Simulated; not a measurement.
# PbW: from a guess to a relaxed structure, part 2 of 2

Aim: relax a trial structure of PbW and see where it ends.

DFT PBE, scalar-relativistic, plane waves, PAW. The steps go on from the part before.

## (4) Relaxation on the finer mesh

The end of the coarse run is made exact in the group found at a tolerance of 0.06 Å and reduced to its primitive cell.

input.yaml

```yaml
crystal:
  lattice:
    - [0.0, 3.1624964113, 3.1624964113]
    - [3.1624964113, 0.0, 3.1624964113]
    - [3.1624964113, 3.1624964113, 0.0]
  atoms:
    - { symbol: Pb, position: [0.25, 0.25, 0.25] }
    - { symbol: W, position: [0.0, 0.0, 0.0] }
basis:
  ecutwfc: 420
kpoints:
  mp_grid: { grid: [16, 16, 16] }
hamiltonian:
  xc: pbe
scf:
  occupations: { method: gaussian, width: 0.1 }
output:
  forces: true
  stress: true
  eigenvalues: true
relax:
  adjacent_minimum: "off"
  f_tol: 0.01
  max_steps: 80
  cell: { stress_tol: 0.05 }
```

The run is started by

```
> dft run input.yaml --threads 1 --pin off --max-ram 2560MiB --backend cpu --events-out ev --progress --plain --runs-dir out
```

Log:

```text
Warning: RAYON_NUM_THREADS=1 ignored (pool sized by the plan → 1); use --threads N
Engine: dft, aarch64-unknown-linux-gnu
Pseudopotentials: kind: paw
Pseudopotential: Pb, paw, valence charge 14, recommended cutoff 420 eV (normal), Pb.paw
Pseudopotential: W, paw, valence charge 14, recommended cutoff 420 eV (normal), W.paw
Functional definition: PBE
  parameter kappa = 0.804
  parameter beta = 0.06672455060314922
  exchange = pbe_x(kappa = kappa, mu = beta*pi^2/3)
  correlation = pbe_c(beta = beta)
Crystal: 2 atoms, lattice volume = 63.259 Å³
Basis set: ecut = 420 eV, 1243 PW (Γ), exchange–correlation on 60×60×60 points (8 copies of the dense FFT grid, shifted against one another)
Bands: 18, of which v1, the nominal top of the filled ones, is band 14 counted from 1 (13 counted from 0)
Symmetry: 24 space group operations
Space group: F-43m (ITA 216), of the structure as read, at distance tolerance 4.0e-5 Å
k-points: 145 of 4096 (time reversal used)
Non-local potential: Pb, projectors of the file, l = 0: 2, l = 1: 2, l = 2: 2, l = 3: 2
Non-local potential: W, projectors of the file, l = 0: 3, l = 1: 2, l = 2: 2, l = 3: 1
PAW form: soft (Blöchl's): semilocal exchange-correlation on the pseudo side does not see the compensation charge
PAW one-centre angular grid: Pb, 590 points (default); XC on 64 Gauss nodes
PAW one-centre angular grid: W, 590 points (default); XC on 64 Gauss nodes
Initial density: superposition of atomic densities (neutral atoms: chi_scale 0, normalization atom), corrected by the library's trained network
Initial wavefunctions: pseudopotential atomic-orbital guess
Functional: x = pbe(κ = 0.804, μ = 0.2195149727645171), c = pbe(β = 0.06672455060314922)
SCF iter   1: F=—  HF=-22285.997855 eV  |F-HF|=—  |Δ(HF+E_count)|=         —  Δρ=5.83e-3  dr2=1.50e-2  ethr=1.77e-3  ⟨swp⟩=6.0  Hψ=13897  notcnv=0
preconditioner: auto → LDOS  [metal: Δε(μ)=0.009 eV  Ē_g=11.409 eV  σ=0.100 eV  W_gap=0.05  n_scr=14 (ndim 8)  ℏωp=20.9 eV  f_vac=0.019  D(μ)=6.11/eV (n_scr^D=64)  β→1.0]
SCF iter   2: F=—  HF=-22285.997823 eV  |F-HF|=—  |Δ(HF+E_count)|=   3.20e-5  Δρ=1.49e-3  dr2=2.17e-3  ethr=5.36e-5  ⟨swp⟩=1.8  Hψ=3987  notcnv=0
SCF iter   3: F=—  HF=-22285.997743 eV  |F-HF|=—  |Δ(HF+E_count)|=   8.02e-5  Δρ=3.88e-4  dr2=4.82e-5  ethr=7.75e-6  ⟨swp⟩=2.0  Hψ=3206  notcnv=0
SCF iter   4: F=—  HF=-22285.997788 eV  |F-HF|=—  |Δ(HF+E_count)|=   4.49e-5  Δρ=1.37e-4  dr2=1.63e-5  ethr=1.72e-7  ⟨swp⟩=2.1  Hψ=4210  notcnv=0
SCF iter   5: F=—  HF=-22285.997784 eV  |F-HF|=—  |Δ(HF+E_count)|=   3.32e-6  Δρ=1.67e-5  dr2=1.97e-7  ethr=5.82e-8  ⟨swp⟩=2.1  Hψ=4088  notcnv=0
SCF iter   6: F=-22285.997785 eV  HF=-22285.997785 eV  |F-HF|=7.85e-9  |Δ(HF+E_count)|=   2.48e-7  Δρ=4.87e-6  dr2=1.99e-8  ethr=3.57e-10  ⟨swp⟩=7.8  Hψ=12352  notcnv=0
SCF 1 converged in 6 iterations: F = -22285.997785 eV  dr2 = 1.99e-8
relax step   1: F+E_penalty+E_count = -22285.99778458 eV  Δ(F+E_penalty+E_count) = +0.000e0 eV  max|allowed force component| = 2.405e-16 eV/Å  Δτ_max = 0.0000 Å  P = -0.194 GPa  Ω = 63.259 Å³  (6 SCF iters, dr2 threshold 1.00e-7 eV, accepted)
Crystal: 2 atoms, lattice volume = 62.834 Å³
Initial density: handed on by an earlier stage of this run
Initial wavefunctions: those handed on with the density
iter 1 solved again at ethr=2.42e-7 eV; its pass at ethr=3.10e-3 eV (dr2=6.79e-5 eV) is discarded
SCF iter   1: F=—  HF=-22285.997779 eV  |F-HF|=—  |Δ(HF+E_count)|=         —  Δρ=2.41e-4  dr2=6.29e-5  ethr=2.42e-7  ⟨swp⟩=3.0  Hψ=15895  notcnv=0
preconditioner: auto → Kerker (q_TF=auto, 2.384 Å⁻¹)  [metal: Δε(μ)=0.009 eV  Ē_g=11.374 eV  σ=0.100 eV  W_gap=0.05  n_scr=14 (ndim 8)  ℏωp=20.9 eV  f_vac=0.010  D(μ)=6.18/eV (n_scr^D=64)]
SCF iter   2: F=—  HF=-22285.997775 eV  |F-HF|=—  |Δ(HF+E_count)|=   4.51e-6  Δρ=1.10e-4  dr2=6.45e-6  ethr=2.25e-7  ⟨swp⟩=2.1  Hψ=3052  notcnv=0
SCF iter   3: F=—  HF=-22285.997776 eV  |F-HF|=—  |Δ(HF+E_count)|=   7.66e-7  Δρ=5.14e-5  dr2=1.32e-6  ethr=2.30e-8  ⟨swp⟩=2.2  Hψ=3030  notcnv=0
SCF iter   4: F=—  HF=-22285.997776 eV  |F-HF|=—  |Δ(HF+E_count)|=   6.57e-7  Δρ=1.00e-5  dr2=1.42e-7  ethr=4.70e-9  ⟨swp⟩=2.6  Hψ=4139  notcnv=0
SCF iter   5: F=-22285.997776 eV  HF=-22285.997776 eV  |F-HF|=1.20e-8  |Δ(HF+E_count)|=   8.67e-8  Δρ=4.21e-6  dr2=1.81e-8  ethr=3.37e-10  ⟨swp⟩=5.9  Hψ=10846  notcnv=0
SCF 2 converged in 5 iterations: F = -22285.997776 eV  dr2 = 1.81e-8
relax step   2: F+E_penalty+E_count = -22285.99777639 eV  Δ(F+E_penalty+E_count) = +8.189e-6 eV  max|allowed force component| = 2.313e-16 eV/Å  Δτ_max = 0.0000 Å  P = +0.247 GPa  Ω = 62.834 Å³  energy of the carried Pulay correction = +5.805e-5 eV  (5 SCF iters, dr2 threshold 9.43e-8 eV, rejected (line search))
Crystal: 2 atoms, lattice volume = 63.071 Å³
iter 1 solved again at ethr=7.70e-8 eV; its pass at ethr=3.10e-3 eV (dr2=2.15e-5 eV) is discarded
SCF iter   1: F=—  HF=-22285.997924 eV  |F-HF|=—  |Δ(HF+E_count)|=         —  Δρ=1.35e-4  dr2=1.93e-5  ethr=7.70e-8  ⟨swp⟩=3.0  Hψ=15582  notcnv=0
preconditioner: auto → LDOS  [metal: Δε(μ)=0.009 eV  Ē_g=11.367 eV  σ=0.100 eV  W_gap=0.05  n_scr=14 (ndim 8)  ℏωp=20.9 eV  f_vac=0.011  D(μ)=6.20/eV (n_scr^D=64)  β→1.0]
SCF iter   2: F=—  HF=-22285.997928 eV  |F-HF|=—  |Δ(HF+E_count)|=   3.50e-6  Δρ=3.48e-5  dr2=6.51e-7  ethr=6.88e-8  ⟨swp⟩=2.1  Hψ=3459  notcnv=0
SCF iter   3: F=—  HF=-22285.997925 eV  |F-HF|=—  |Δ(HF+E_count)|=   2.60e-6  Δρ=1.22e-5  dr2=1.49e-7  ethr=2.33e-9  ⟨swp⟩=2.0  Hψ=4065  notcnv=0
SCF iter   4: F=—  HF=-22285.997925 eV  |F-HF|=—  |Δ(HF+E_count)|=   4.18e-9  Δρ=6.60e-6  dr2=4.07e-8  ethr=5.33e-10  ⟨swp⟩=2.0  Hψ=3395  notcnv=0
SCF iter   5: F=—  HF=-22285.997925 eV  |F-HF|=—  |Δ(HF+E_count)|=   6.00e-9  Δρ=1.36e-6  dr2=1.96e-9  ethr=1.46e-10  ⟨swp⟩=2.1  Hψ=3194  notcnv=0
SCF iter   6: F=—  HF=-22285.997925 eV  |F-HF|=—  |Δ(HF+E_count)|=  1.71e-10  Δρ=3.43e-7  dr2=1.44e-10  ethr=6.99e-12  ⟨swp⟩=2.1  Hψ=3052  notcnv=0
SCF iter   7: F=-22285.997925 eV  HF=-22285.997925 eV  |F-HF|=3.64e-12  |Δ(HF+E_count)|=  3.64e-12  Δρ=7.14e-8  dr2=2.27e-12  ethr=1.00e-12  ⟨swp⟩=7.3  Hψ=13372  notcnv=0
SCF 3 converged in 7 iterations: F = -22285.997925 eV  dr2 = 2.27e-12
relax step   3: F+E_penalty+E_count = -22285.99792497 eV  Δ(F+E_penalty+E_count) = -1.404e-4 eV  max|allowed force component| = 3.007e-16 eV/Å  Δτ_max = 0.0000 Å  P = -0.001 GPa  Ω = 63.071 Å³  energy of the carried Pulay correction = +2.557e-5 eV  (7 SCF iters, accepted)
Initial wavefunctions: pseudopotential atomic-orbital guess (no wavefunctions were taken with the density)
iter 1 solved again at ethr=1.58e-8 eV; its pass at ethr=3.10e-3 eV (dr2=4.41e-6 eV) is discarded
SCF iter   1: F=—  HF=-22285.997895 eV  |F-HF|=—  |Δ(HF+E_count)|=         —  Δρ=4.79e-6  dr2=2.64e-9  ethr=1.58e-8  ⟨swp⟩=3.7  Hψ=22211  notcnv=0
preconditioner: auto → LDOS  [metal: Δε(μ)=0.009 eV  Ē_g=11.365 eV  σ=0.100 eV  W_gap=0.05  n_scr=14 (ndim 8)  ℏωp=20.9 eV  f_vac=0.011  D(μ)=6.21/eV (n_scr^D=64)  β→1.0]
SCF iter   2: F=—  HF=-22285.997899 eV  |F-HF|=—  |Δ(HF+E_count)|=   4.10e-6  Δρ=9.18e-7  dr2=3.77e-10  ethr=9.44e-12  ⟨swp⟩=3.0  Hψ=5371  notcnv=0
SCF iter   3: F=—  HF=-22285.997899 eV  |F-HF|=—  |Δ(HF+E_count)|=  1.64e-10  Δρ=2.12e-7  dr2=2.94e-11  ethr=1.35e-12  ⟨swp⟩=2.0  Hψ=4508  notcnv=0
SCF iter   4: F=-22285.997899 eV  HF=-22285.997899 eV  |F-HF|=0.00e0  |Δ(HF+E_count)|=  3.64e-12  Δρ=3.86e-8  dr2=1.61e-12  ethr=1.00e-12  ⟨swp⟩=7.1  Hψ=13099  notcnv=0
SCF 4 converged in 4 iterations: F = -22285.997899 eV  dr2 = 1.61e-12
relax step   4: F+E_penalty+E_count = -22285.99789879 eV  Δ(F+E_penalty+E_count) = +2.618e-5 eV  max|allowed force component| = 2.544e-16 eV/Å  Δτ_max = 0.0000 Å  P = -0.001 GPa  Ω = 63.071 Å³  stress off target by 1.32e-3 GPa  SCF on the basis re-selected at this cell (its energy is not comparable with the rows above)  (4 SCF iters)
basis re-selected at this cell: Δ(F+E_penalty+E_count) = +2.618e-5 eV, ΔP = +0.000 GPa vs the last step (what re-selecting the basis moved, of the pressure what is left beyond the Pulay correction that the steps carried, after the strain that the cell walked since its last selection, with what the two solves' SCF thresholds leave and, on support functions, any second-order correction that the steps lacked; it is no measure of the basis error at this ecutwfc). This SCF's stress stands 1.32e-3 GPa from its target on what of the cell is left free (relax.cell.stress_tol is 5.00e-2 GPa) and its largest allowed force component is 2.54e-16 eV/Å (relax.f_tol is 1.00e-2 eV/Å): within both
SCF converged after 4 iterations
Free energy (F): -22285.997899 eV
Harris-Foulkes:  -22285.997899 eV  (|F-HF|=0.00e0)
Internal energy: -22285.966860 eV  (E = F + TS)
E sigma→0 (E₀):  -22285.982380 eV
Entropy (-TS):   -0.031038 eV (-15.519 meV/atom)
Fermi energy:    9.420615 eV
--- Per-component energies (eV) ---
  E_band       = -307.509607
  E_kinetic    = 738.042130
  E_local      = -2466.789971  (includes V_loc(G=0)·N_el)
  E_nonlocal   = 354.887067
  E_hartree    = 949.858535
  E_xc         = -481.684028
  E_vxc        = -363.763951  (∫ρ·V_xc dr)
  E_paw        = -18974.208016  (= ΣΔE_a)
  E_vpaw       = -469.601893  (= ΣTr[D̂ρ^β])
  E_aug_tail   = -0.000010  (compensation charges beyond the density's cutoff)
  E_ewald      = -2406.072568
  E_smearing   = -0.031038  (= −TS)
  E_closure    = 0.000000  (closes the sum)
  Σ components = -22285.997899   (vs F -22285.997899, Δ=0.00e0)
--- Forces (eV/Å), atoms counted from 1 ---
  atom   1  Pb    -0.00000000     0.00000000     0.00000000
  atom   2  W      0.00000000    -0.00000000    -0.00000000
  max |Σ_I F_I| component: 1.20e-16 eV/Å
--- Stress (GPa, compression-positive) ---
       -0.001318      -0.000000      -0.000000
       -0.000000      -0.001318       0.000000
       -0.000000       0.000000      -0.001318
  P = ⅓ Tr σ = -0.0013 GPa (-0.013 kbar)
--- Band table (eV; the first three rows and the last of 145) ---
  k-point 0: bands = ["-64.6783", "-28.9351", "-28.9351", "-28.9351", "-6.8888", "-6.8888", "-6.8888", "-6.8254", "-6.8254", "-0.3088", "7.4870", "7.4870", "7.4870", "9.4500", "9.4500", "12.5520", "16.0444", "16.0444"]
  k-point 1: bands = ["-64.6783", "-28.9353", "-28.9352", "-28.9352", "-6.8902", "-6.8891", "-6.8891", "-6.8248", "-6.8248", "-0.2732", "7.4181", "7.5032", "7.5032", "9.4394", "9.4394", "12.6141", "15.3216", "15.7820"]
  k-point 2: bands = ["-64.6783", "-28.9359", "-28.9352", "-28.9352", "-6.8940", "-6.8896", "-6.8896", "-6.8231", "-6.8231", "-0.1691", "7.2343", "7.5480", "7.5480", "9.4139", "9.4139", "12.6869", "14.3828", "15.3388"]
  k-point 144: bands = ["-64.6781", "-28.9397", "-28.9377", "-28.9361", "-6.9171", "-6.9136", "-6.8905", "-6.8155", "-6.8031", "1.2892", "6.5455", "6.9763", "8.7156", "8.9774", "9.5670", "9.5905", "10.4765", "11.5775"]
--- Relaxed structure (3 steps of the walk, 2 accepted, 1 SCFs on fresh bases) ---
  F+E_penalty+E_count = -22285.99789879 eV   max|allowed force component| = 2.544e-16 eV/Å   (the final SCF, on the basis selected at the relaxed cell)
  cell:  # Å, volume = 63.0710 Å³
    - [8.152595252632948e-34, 3.159365327400677, 3.159365327400677]
    - [3.159365327400677, -2.0381488131582357e-33, 3.159365327400677]
    - [3.159365327400677, 3.159365327400677, 2.0381488131582364e-33]
  atoms:
    - { symbol: Pb, position: [0.25, 0.25, 0.25] }
    - { symbol: W, position: [2.2329647882563164e-34, 2.2329647882563164e-34, 4.26293277758024e-34] }
```

Wall time 55 s (1 thread of Arm Neoverse V2, shared host); peak memory 0.48 GiB.

Relaxation path:

```csv
step,energy from step 1 (eV/cell),largest force component (eV/Å),pressure (GPa),volume (Å³)
1,0.0000,0.0000,-0.19,63.26
2,0.0000,0.0000,0.25,62.83
3,-0.0001,0.0000,0.00,63.07
4,-0.0001,0.0000,0.00,63.07
```

Step 1 is the start. Step 4 repeats the geometry before it on a plane-wave basis chosen anew for that cell, so its energy need not be comparable with the rows above. Step 2 was tried and not accepted.

Lengths and angles in the start's conventional setting:

|  | before | after | change |
| --- | --- | --- | --- |
| a (Å) | 6.325 | 6.319 | -0.1 % |
| b (Å) | 6.325 | 6.319 | -0.1 % |
| c (Å) | 6.325 | 6.319 | -0.1 % |
| volume (Å³/atom) | 31.63 | 31.54 | -0.3 % |
| shortest distance (Å) | 2.739 | 2.736 | -0.1 % |
| space group (0.01 Å) | F-43m | F-43m | same |

Forces and stress were held to the start's 24 operations: a distortion of lower symmetry was not tested.

## (5) Summary of results

What follows sums up all 2 parts. Changes of volume or cell count from the first structure of part 1.

| quantity | value |
| --- | --- |
| symmetry at the end (tolerance 0.05 Å) | space group F-43m (No. 216) |
| conventional cell | a = 6.319 Å, b = 6.319 Å, c = 6.319 Å, α = 90.00°, β = 90.00°, γ = 90.00° |
| volume | 31.54 Å³/atom |
| energy over the elements | +2.63 eV/atom |
| gap on the mesh | none (metal) |

The space group F-43m (No. 216) is kept, and the volume per atom grows by 6.8 % from the first guess. The formation energy is positive, so the separate elements lie lower. No finished test with a distortion of lower symmetry is shown, so the end may be a saddle point. Spin-orbit coupling is left out for Pb, W.
